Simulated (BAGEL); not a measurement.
**CH2BCl2F (SMILES FB(Cl)CCl) at HF/STO-3G (density fitting with qzvpp-jkfit)**

What is the energy change on altering one bond length of CH2BCl2F at HF/STO-3G (density fitting with qzvpp-jkfit)? 

Program for the calculation: BAGEL 1.2.2.

### 1 The molecule

The species is CH2BCl2F (7 atoms), meant as a singlet with charge 0. SMILES: `FB(Cl)CCl`. The shape is that of a PBE0-D4/def2-TZVP optimisation. This is one conformer, not always the lowest.

Bond lengths: F1–B2 1.315 Å, B2–Cl3 1.747 Å, B2–C4 1.569 Å, C4–Cl5 1.795 Å, C4–H6 1.089 Å, C4–H7 1.087 Å. Angles: F1–B2–Cl3 118.1°, F1–B2–C4 120.1°, Cl3–B2–C4 121.8°, B2–C4–Cl5 103.6°, B2–C4–H6 113.2°, B2–C4–H7 114.4°, Cl5–C4–H6 107.3°, Cl5–C4–H7 107.4°, H6–C4–H7 110.3°.

### 2 A single-point energy at HF/STO-3G (density fitting with qzvpp-jkfit)

File input.json:

```json
{ "bagel": [

{
  "title": "molecule",
  "basis": "sto-3g",
  "df_basis": "qzvpp-jkfit",
  "angstrom": true,
  "geometry": [
    { "atom": "F", "xyz": [       1.449400,      -0.768200,       1.018700 ] },
    { "atom": "B", "xyz": [       0.354900,      -0.746900,       0.290100 ] },
    { "atom": "Cl", "xyz": [      -0.248500,      -2.263700,      -0.333500 ] },
    { "atom": "C", "xyz": [      -0.356700,       0.616100,      -0.021200 ] },
    { "atom": "Cl", "xyz": [       0.484700,       1.203800,      -1.493400 ] },
    { "atom": "H", "xyz": [      -0.209600,       1.364300,       0.756900 ] },
    { "atom": "H", "xyz": [      -1.413000,       0.526600,      -0.263300 ] }
  ]
},

{
  "title": "hf"
},

{
  "title": "print",
  "file": "orbitals.molden",
  "orbitals": true
}

]}
```

The run is started by

```
$ BAGEL_NUM_THREADS=1 BAGEL input.json > input.out
```

The program printed:

```text
* using 1 threads per process

  ===============================================================
  ===============================================================

  *** Geometry ***

  { "atom" : "F", "xyz" : [      2.738969,     -1.451688,      1.925064 ] },
  { "atom" : "B", "xyz" : [      0.670664,     -1.411436,      0.548210 ] },
  { "atom" : "Cl", "xyz" : [     -0.469597,     -4.277773,     -0.630224 ] },
  { "atom" : "C", "xyz" : [     -0.674065,      1.164260,     -0.040062 ] },
  { "atom" : "Cl", "xyz" : [      0.915950,      2.274852,     -2.822117 ] },
  { "atom" : "H", "xyz" : [     -0.396087,      2.578153,      1.430334 ] },
  { "atom" : "H", "xyz" : [     -2.670183,      0.995130,     -0.497565 ] },

  Number of auxiliary basis functions:      519

  Since a DF basis is specified, we compute 2- and 3-index integrals:
    o Being stored without compression. Storage requirement is 0.005 GB

  Number of basis functions:       35
  Number of electrons      :       56

    * METHOD: MOLECULE                             0.21

  *** RHF ***

  === Nuclear Repulsion ===
   251.6994981138

      * DIIS with orbital gradients will be used.

  === RHF iteration (sto-3g) ===
      0      -1070.11844773          0.01730234           0.03
      1      -1070.24089356          0.00604172           0.03
      2      -1070.25379589          0.00087315           0.03
      3      -1070.25432817          0.00010298           0.03
      4      -1070.25433758          0.00002628           0.03
      5      -1070.25433816          0.00000523           0.03
      6      -1070.25433818          0.00000150           0.03
      7      -1070.25433818          0.00000048           0.03
      8      -1070.25433818          0.00000012           0.03
      9      -1070.25433818          0.00000004           0.03
     10      -1070.25433818          0.00000001           0.03
     11      -1070.25433818          0.00000000           0.03
    * SCF iteration converged.

    * Permanent dipole moment:
           (    0.276319,    -0.378854,    -0.847947) a.u.

    * METHOD: HF                                   0.41

    * METHOD: PRINT                                0.00

  ===============================================================
```

Wall time 0.76 s (1 thread of INTEL XEON PLATINUM 8581C at 2.10GHz (Emerald Rapids), shared host); peak memory 0.08 GiB.

### 3 The distorted shape at the same level

File hf.json:

```json
{ "bagel" : [

{
  "title" : "molecule",
  "basis" : "sto-3g",
  "df_basis" : "qzvpp-jkfit",
  "angstrom" : true,
  "geometry" : [
    { "atom" : "F", "xyz" : [       1.766298,      -0.741349,       1.091332 ] },
    { "atom" : "B", "xyz" : [       0.671798,      -0.720049,       0.362732 ] },
    { "atom" : "Cl", "xyz" : [       0.068398,      -2.236849,      -0.260868 ] },
    { "atom" : "C", "xyz" : [      -0.039802,       0.642951,       0.051432 ] },
    { "atom" : "Cl", "xyz" : [       0.801598,       1.230651,      -1.420768 ] },
    { "atom" : "H", "xyz" : [       0.107298,       1.391151,       0.829532 ] },
    { "atom" : "H", "xyz" : [      -1.413000,       0.526600,      -0.263300 ] }
  ]
},

{
  "title" : "hf"
},

{
  "title" : "print",
  "file" : "orbitals.molden",
  "orbitals" : true
}

]}
```

The run is started by

```
$ BAGEL_NUM_THREADS=1 BAGEL hf.json > hf.out
```

The program printed:

```text
* using 1 threads per process

  ===============================================================
  ===============================================================

  *** Geometry ***

  { "atom" : "F", "xyz" : [      3.337819,     -1.400947,      2.062319 ] },
  { "atom" : "B", "xyz" : [      1.269514,     -1.360695,      0.685464 ] },
  { "atom" : "Cl", "xyz" : [      0.129253,     -4.227032,     -0.492969 ] },
  { "atom" : "C", "xyz" : [     -0.075215,      1.215001,      0.097192 ] },
  { "atom" : "Cl", "xyz" : [      1.514801,      2.325593,     -2.684862 ] },
  { "atom" : "H", "xyz" : [      0.202764,      2.628894,      1.567588 ] },
  { "atom" : "H", "xyz" : [     -2.670183,      0.995130,     -0.497565 ] },

  Number of auxiliary basis functions:      519

  Since a DF basis is specified, we compute 2- and 3-index integrals:
    o Being stored without compression. Storage requirement is 0.005 GB

  Number of basis functions:       35
  Number of electrons      :       56

    * METHOD: MOLECULE                             0.21

  *** RHF ***

  === Nuclear Repulsion ===
   250.3030408105

      * DIIS with orbital gradients will be used.

  === RHF iteration (sto-3g) ===
      0      -1070.05260807          0.01822457           0.03
      1      -1070.17965260          0.00710874           0.03
      2      -1070.19680144          0.00097139           0.03
      3      -1070.19746326          0.00015195           0.03
      4      -1070.19747975          0.00003386           0.03
      5      -1070.19748062          0.00000962           0.03
      6      -1070.19748069          0.00000187           0.03
      7      -1070.19748069          0.00000055           0.03
      8      -1070.19748069          0.00000012           0.03
      9      -1070.19748069          0.00000004           0.03
     10      -1070.19748069          0.00000002           0.03
     11      -1070.19748069          0.00000000           0.03
    * SCF iteration converged.

    * Permanent dipole moment:
           (    0.289808,    -0.383654,    -0.846388) a.u.

    * METHOD: HF                                   0.41

    * METHOD: PRINT                                0.00

  ===============================================================
```

Run time: 0.76 s. Hardware: 1 thread of INTEL XEON PLATINUM 8581C at 2.10GHz (Emerald Rapids), shared host; peak memory 0.08 GiB.

### 4 What came out

At HF/STO-3G (density fitting with qzvpp-jkfit):

```
                                                         quantity           value
                                        first shape: total energy  -1070.25434 Eh
                                       first shape: dipole moment          2.46 D
                                         first shape: HOMO energy       -10.38 eV
                                         first shape: LUMO energy         5.78 eV
                                       first shape: HOMO–LUMO gap        16.16 eV
                                    distorted shape: total energy  -1070.19748 Eh
                                   distorted shape: dipole moment          2.47 D
                                     distorted shape: HOMO energy       -10.27 eV
                                     distorted shape: LUMO energy         5.78 eV
                                   distorted shape: HOMO–LUMO gap        16.04 eV
energy change with the C4–H7 bond stretched from 1.087 to 1.414 Å        1.547 eV
```

**Reading.** With the C4–H7 bond stretched from 1.087 to 1.414 Å the energy rises by 1.55 eV (36 kcal/mol). The first shape isn't relaxed at this level, so the change isn't measured from a minimum. The minimal basis adds a large error of its own.
